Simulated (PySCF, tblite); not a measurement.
# C7H9ClGe: geometry, infrared bands and NMR shifts

What infrared bands and NMR shifts should C7H9ClGe (`C=C(C)C1=[CH][GeH2][C](Cl)=C1`) show?

Computed with tblite 0.8.0 and PySCF 2.14.0, with density-fitted response routines of our own, on a single molecule in the gas phase. Atoms count from 0, in the outputs and in this text.

## (1) The molecule as given

18 atoms, charge 0, multiplicity 1; geometry from: force field or distance geometry start.

Bonds of the start (Å): C0–C1 1.34, C1–C2 1.50, C1–C3 1.49, C3–C4 1.33, C4–Ge5 1.90, Ge5–C6 1.89, C6–Cl7 1.76, C6–C8 1.33, C8–C3 1.49, C0–H9 1.09, C0–H10 1.07, C2–H11 1.12, C2–H12 1.11, C2–H13 1.10, C4–H14 1.09, Ge5–H15 1.54, Ge5–H16 1.56, C8–H17 1.09.

## (2) Optimising the geometry with GFN2-xTB

What the job is given:

```
{"job": {"kind": "relax", "xc": "GFN2-xTB", "basis": "xTB"}, "charge": 0, "multiplicity": 1}
C     -1.705800    -1.521300    -0.850800
C     -1.343700    -0.438500    -0.157200
C     -2.386700     0.414800     0.495400
C      0.093000    -0.041300    -0.078300
C      0.483700     1.215400     0.115200
Ge     2.374500     1.385200     0.158300
C      2.423500    -0.491900    -0.082500
Cl     3.905800    -1.429400    -0.145900
C      1.212600    -1.023500    -0.168100
H     -2.763500    -1.791700    -0.930300
H     -0.999900    -2.135700    -1.377200
H     -3.308700    -0.174900     0.740100
H     -2.680900     1.240200    -0.191400
H     -2.010600     0.854300     1.436600
H     -0.192900     2.067600     0.193900
H      2.938300     2.149600    -1.053400
H      2.896300     1.818600     1.561000
H      1.056200    -2.091100    -0.283700
```

Started as:

```console
OMP_NUM_THREADS=1 python probes_run.py task.json out
```

This one command runs all jobs of the session in turn.

Standard output:

```text
step      E/eV     max force
  0    -706.29270    1.741
  1    -706.41238    0.814
  2    -706.44810    0.442
  3    -706.46796    0.360
  4    -706.49588    0.544
  5    -706.51548    0.389
  6    -706.53311    0.281
  7    -706.54332    0.227
  8    -706.55102    0.275
  9    -706.55551    0.192
 10    -706.55812    0.125
 11    -706.55984    0.096
 12    -706.56123    0.098
 13    -706.56248    0.090
 14    -706.56339    0.060
 15    -706.56402    0.062
 16    -706.56461    0.065
 17    -706.56532    0.093
 18    -706.56603    0.095
 19    -706.56655    0.057
 20    -706.56689    0.052
 21    -706.56721    0.047
 22    -706.56758    0.067
 23    -706.56795    0.068
 24    -706.56828    0.042
 25    -706.56858    0.045
 26    -706.56892    0.059
 27    -706.56930    0.055
 28    -706.56966    0.049
 29    -706.56991    0.036
 30    -706.57007    0.032
 31    -706.57019    0.029
 32    -706.57033    0.032
 33    -706.57050    0.037
 34    -706.57069    0.043
 35    -706.57088    0.041
 36    -706.57106    0.035
 37    -706.57122    0.037
 38    -706.57142    0.037
 39    -706.57165    0.045
 40    -706.57187    0.038
 41    -706.57202    0.027
 42    -706.57214    0.033
 43    -706.57225    0.028
 44    -706.57238    0.035
 45    -706.57252    0.032
 46    -706.57268    0.031
 47    -706.57285    0.040
 48    -706.57302    0.034
 49    -706.57317    0.031
 50    -706.57329    0.025
 51    -706.57338    0.028
 52    -706.57344    0.021
 53    -706.57348    0.016
 54    -706.57353    0.020
 55    -706.57357    0.026
 56    -706.57362    0.026
 57    -706.57366    0.015
 58    -706.57370    0.018
 59    -706.57373    0.018
 60    -706.57376    0.017
 61    -706.57378    0.008
```

Along the way: (not every step is listed)

| step | energy from step 0 (eV) | largest force (eV/Å) |
| --- | --- | --- |
| 0 | 0.0000 | 1.7412 |
| 1 | -0.1197 | 0.8138 |
| 2 | -0.1554 | 0.4421 |
| 3 | -0.1753 | 0.3597 |
| 4 | -0.2032 | 0.5437 |
| 5 | -0.2228 | 0.3889 |
| 6 | -0.2404 | 0.2811 |
| 7 | -0.2506 | 0.2272 |
| 8 | -0.2583 | 0.2753 |
| 12 | -0.2685 | 0.0975 |
| 16 | -0.2719 | 0.0648 |
| 20 | -0.2742 | 0.0525 |
| 24 | -0.2756 | 0.0418 |
| 28 | -0.2770 | 0.0487 |
| 32 | -0.2776 | 0.0322 |
| 36 | -0.2784 | 0.0350 |
| 40 | -0.2792 | 0.0384 |
| 44 | -0.2797 | 0.0349 |
| 48 | -0.2803 | 0.0344 |
| 52 | -0.2807 | 0.0210 |
| 56 | -0.2809 | 0.0263 |
| 57 | -0.2810 | 0.0146 |
| 58 | -0.2810 | 0.0185 |
| 59 | -0.2810 | 0.0177 |
| 60 | -0.2811 | 0.0172 |
| 61 | -0.2811 | 0.0083 |

Close pairs (by a distance rule), those that changed most:

| bond | before (Å) | after (Å) | change (Å) |
| --- | --- | --- | --- |
| Ge5–C6 | 1.893 | 1.959 | +0.066 |
| Ge5–H16 | 1.558 | 1.499 | -0.059 |
| C6–Cl7 | 1.755 | 1.711 | -0.044 |
| C4–Ge5 | 1.899 | 1.942 | +0.043 |
| Ge5–H15 | 1.540 | 1.498 | -0.041 |
| C2–H11 | 1.121 | 1.087 | -0.035 |
| C1–C3 | 1.493 | 1.467 | -0.026 |
| C3–C8 | 1.492 | 1.468 | -0.024 |

The end geometry stands in the next job.

## (3) Infrared spectrum with GFN2-xTB

What the job is given:

```
{"job": {"kind": "ir", "xc": "GFN2-xTB", "basis": "xTB"}, "charge": 0, "multiplicity": 1}
C     -1.670038    -1.550705    -0.843766
C     -1.322720    -0.457092    -0.169087
C     -2.356399     0.394400     0.509720
C      0.070243    -0.006088    -0.078351
C      0.429583     1.285104     0.089367
Ge     2.365072     1.432600     0.144505
C      2.402166    -0.513151    -0.077578
Cl     3.790475    -1.511510    -0.135346
C      1.157039    -0.989222    -0.160277
H     -2.698984    -1.861720    -0.911378
H     -0.959498    -2.157926    -1.376416
H     -3.306427    -0.130388     0.563915
H     -2.509614     1.318037    -0.047481
H     -2.035645     0.656061     1.516405
H     -0.292548     2.080117     0.149926
H      3.029205     2.171229    -0.977197
H      2.975664     1.884603     1.436897
H      0.923667    -2.038032    -0.252178
```

Standard output:

```text
mode    cm-1     km/mol
  1      44.3      0.06
  2     104.5      0.24
  3     138.7      0.63
  4     162.2      0.10
  5     170.3      1.02
  6     215.2      1.74
  7     250.2      0.21
  8     295.6      8.41
  9     314.9      2.31
 10     365.8      3.38
 11     447.4     39.95
 12     464.0     22.80
 13     487.5      3.15
 14     519.8     27.01
 15     566.3      7.32
 16     575.4     86.19
 17     600.9      1.95
 18     706.5     14.44
 19     728.5     25.18
 20     758.4     25.84
 21     808.0    148.35
 22     853.8     51.29
 23     857.5     25.21
 24     894.3     22.95
 25     942.9     17.13
 26     958.4      0.95
 27    1009.7      8.96
 28    1038.6      2.48
 29    1070.3     10.33
 30    1178.0      4.70
 31    1231.2     18.32
 32    1328.3      2.33
 33    1396.0      3.74
 34    1418.2      4.07
 35    1480.1      5.21
 36    1487.4      3.84
 37    1529.9     41.93
 38    1594.6     31.93
 39    1676.7      7.79
 40    1979.0    232.90
 41    2033.1    387.01
 42    3005.5     21.61
 43    3026.2     18.23
 44    3048.4     29.74
 45    3091.9     17.69
 46    3104.2     21.40
 47    3108.8     24.15
 48    3134.8     43.60
```

Which atoms move in the most intense modes:

| cm⁻¹ | km/mol | atoms |
| --- | --- | --- |
| 447 | 40.0 | H16 19 %, H15 19 %, C4 11 % |
| 575 | 86.2 | H16 47 %, H15 29 % |
| 808 | 148.3 | H16 39 %, H15 39 % |
| 854 | 51.3 | C8 16 %, H17 13 %, C6 12 %, C4 12 % |
| 1530 | 41.9 | C3 41 %, C4 27 %, C6 14 %, C8 14 % |
| 1979 | 232.9 | H16 55 %, H15 44 % |
| 2033 | 387.0 | H15 54 %, H16 44 % |
| 3135 | 43.6 | H10 70 %, H9 21 % |

## (4) NMR shieldings: PBE0/pcSseg-1

Same as in step 3 but for these lines:

```diff
@@ -1,2 +1,2 @@
-{"job": {"kind": "ir", "xc": "GFN2-xTB", "basis": "xTB"}, "charge": 0, "multiplicity": 1}
+{"job": {"kind": "nmr", "xc": "PBE0", "basis": "pcSseg-1"}, "charge": 0, "multiplicity": 1}
 C     -1.670038    -1.550705    -0.843766
```

Level: GIAO PBE0/pcSseg-1 NMR shielding, non-relativistic, gas phase.

Standard output:

```text
coarse grid: 72240 points
cycle   1  E = -2808.1962290287  dE =  6.720e-01  |g| = 9.371e-01  |ddm| = 4.414e+00
cycle   2  E = -2808.1591230441  dE =  3.711e-02  |g| = 9.783e-01  |ddm| = 1.214e+00
cycle   3  E = -2808.2766152284  dE = -1.175e-01  |g| = 1.657e-01  |ddm| = 8.200e-01
cycle   4  E = -2808.2818436478  dE = -5.228e-03  |g| = 9.382e-02  |ddm| = 2.516e-01
cycle   5  E = -2808.2839900176  dE = -2.146e-03  |g| = 1.145e-02  |ddm| = 8.626e-02
cycle   6  E = -2808.2840177758  dE = -2.776e-05  |g| = 4.461e-03  |ddm| = 1.795e-02
cycle   7  E = -2808.2840220107  dE = -4.235e-06  |g| = 1.693e-03  |ddm| = 5.538e-03
final grid: 151592 points
cycle   8  E = -2808.2840515611  dE =  1.177e-06  |g| = 2.754e-03  |ddm| = 4.557e-03
cycle   9  E = -2808.2840471270  dE =  4.434e-06  |g| = 4.934e-03  |ddm| = 6.976e-03
cycle  10  E = -2808.2840534507  dE = -6.324e-06  |g| = 3.432e-04  |ddm| = 4.677e-03
cycle  11  E = -2808.2840534783  dE = -2.758e-08  |g| = 6.847e-05  |ddm| = 3.891e-04
cycle  12  E = -2808.2840534795  dE = -1.221e-09  |g| = 1.525e-05  |ddm| = 8.587e-05
cycle  13  E = -2808.2840534795  dE = -4.593e-11  |g| = 3.241e-06  |ddm| = 1.677e-05
converged SCF energy = -2808.2840534795

GIAO shielding tensors (ppm)
atom      isotropic    diamagn.    paramagn.     s11        s22        s33       span
  0 C       65.440     254.097    -188.657    -36.380     78.081    154.619    190.999
  1 C       36.060     258.454    -222.394    -80.040     33.101    155.120    235.160
  2 C      162.029     246.795     -84.767    144.092    157.149    184.845     40.753
  3 C       20.693     258.108    -237.415    -90.832     25.171    127.740    218.572
  4 C       63.381     254.816    -191.436    -23.744     51.249    162.637    186.381
  5 Ge    1475.533    2753.927   -1278.394   1370.006   1448.589   1608.004    237.997
  6 C       32.605     257.721    -225.117    -64.399     46.439    115.774    180.173
  7 Cl     728.872    1145.692    -416.820    475.830    783.110    927.676    451.846
  8 C       36.821     251.255    -214.434    -74.625     65.591    119.497    194.122
  9 H       26.141      30.183      -4.042     23.534     25.038     29.852      6.318
 10 H       26.214      33.065      -6.851     23.231     24.853     30.557      7.326
 11 H       29.759      28.768       0.991     25.484     28.636     35.157      9.673
 12 H       29.254      29.418      -0.164     25.101     28.375     34.285      9.184
 13 H       29.822      30.051      -0.229     25.831     29.396     34.239      8.409
 14 H       25.921      33.783      -7.863     23.133     25.057     29.572      6.439
 15 H       27.063      28.325      -1.262     20.725     21.723     38.741     18.016
 16 H       27.031      28.300      -1.269     20.679     21.715     38.697     18.018
 17 H       24.649      33.377      -8.728     21.124     22.321     30.501      9.377
```

Wall time 56 s (1 thread of Arm Neoverse V2, shared host); peak memory 1 GiB.

Shifts follow as δ = σ(reference) − σ, with reference shieldings (ppm) from runs at the same level and on the same kind of geometry: ¹H TMS 31.72, ¹³C TMS 186.9, ⁷³Ge GeMe4 1331, ³⁵Cl HCl 950. The references are single molecules in the gas phase. Atoms listed in one row are averaged.

| atoms | environment | σ (ppm) | δ (ppm) |
| --- | --- | --- | --- |
| C3 | fully substituted alkene carbon | 20.7 | 166.2 |
| C6 | fully substituted alkene carbon | 32.6 | 154.3 |
| C1 | fully substituted alkene carbon | 36.1 | 150.9 |
| C8 | alkene CH | 36.8 | 150.1 |
| C4 | alkene CH | 63.4 | 123.5 |
| C0 | terminal =CH2 carbon | 65.4 | 121.5 |
| C2 | allylic methyl carbon | 162.0 | 24.9 |
| H17 | hydrogen on an alkene CH | 24.65 | 7.07 |
| H14 | hydrogen on an alkene CH | 25.92 | 5.80 |
| H9 | hydrogen on a terminal =CH2 carbon | 26.14 | 5.58 |
| H10 | hydrogen on a terminal =CH2 carbon | 26.21 | 5.50 |
| H15, H16 | hydrogen on a germanium bonded to 2 C, in a 5-membered ring | 27.05 | 4.67 |
| H11, H12, H13 | hydrogen on an allylic methyl carbon | 29.61 | 2.11 |
| Ge5 | germanium bonded to 2 C, 2 H, in a 5-membered ring | 1476 | -145 |
| Cl7 | chlorine bonded to C | 729 | 221 |

The run also stored atomic charges by several schemes (e):

| atoms | Mulliken | IAO | Hirshfeld | ESP fit |
| --- | --- | --- | --- | --- |
| C0 | -0.05 | -0.32 | -0.10 | -0.60 |
| C1 | -0.36 | 0.02 | 0.01 | 0.30 |
| C2 | -0.15 | -0.42 | -0.12 | -0.53 |
| C3 | -0.09 | 0.02 | 0.00 | 0.05 |
| C4 | -0.39 | -0.42 | -0.15 | -0.45 |
| Ge5 | 0.70 | 0.64 | 0.33 | 0.47 |
| C6 | -0.43 | -0.26 | -0.08 | -0.22 |
| Cl7 | -0.08 | -0.01 | -0.04 | -0.06 |
| C8 | 0.07 | -0.16 | -0.07 | -0.06 |

Mayer bond orders: C0–C1 1.96, C1–C2 1.08, C1–C3 1.02, C3–C4 1.71, C4–Ge5 0.90, Ge5–C6 0.76, C6–Cl7 1.04, C6–C8 1.70, C8–C3 1.08.

Ring of atoms C3, C4, Ge5, C6, C8: NICS(0) 0.1, NICS(1) -1.9, NICS(1)zz 3.1 ppm (means of both faces).

## (5) Summary of results

| quantity | value |
| --- | --- |
| strongest single infrared mode (GFN2-xTB) | 2033 cm⁻¹, 387 km/mol |
| zero-point energy (GFN2-xTB) | 80.3 kcal/mol |
| ¹³C shifts against TMS (PBE0/pcSseg-1) | 166.2, 154.3, 150.9, 150.1, 123.5, 121.5, 24.9 ppm |
| ¹H shifts against TMS (PBE0/pcSseg-1, means over atoms taken as alike) | 7.07, 5.80, 5.58, 5.50, 4.67, 2.11 ppm |
| ⁷³Ge shifts against GeMe4 (PBE0/pcSseg-1) | -145 ppm |
| ³⁵Cl shifts against HCl (PBE0/pcSseg-1) | 221 ppm |

What this shows: Relaxing lowered the energy by 0.281 eV in 61 steps; the close pair that moved most is Ge5–C6, from 1.893 to 1.959 Å. All 48 modes are real, so the xTB geometry is a minimum. The strongest single mode, at 2033 cm⁻¹, moves mainly H15 and H16. Unscaled tight-binding wavenumbers are off by several per cent, some by more. Its intensities can rank the bands wrongly. At PBE0/pcSseg-1: The widest tensor belongs to Cl7: span 452 ppm, with a paramagnetic part of -417 ppm. Spin-orbit coupling is left out, which matters for shieldings and couplings at and beside the heavy atoms.
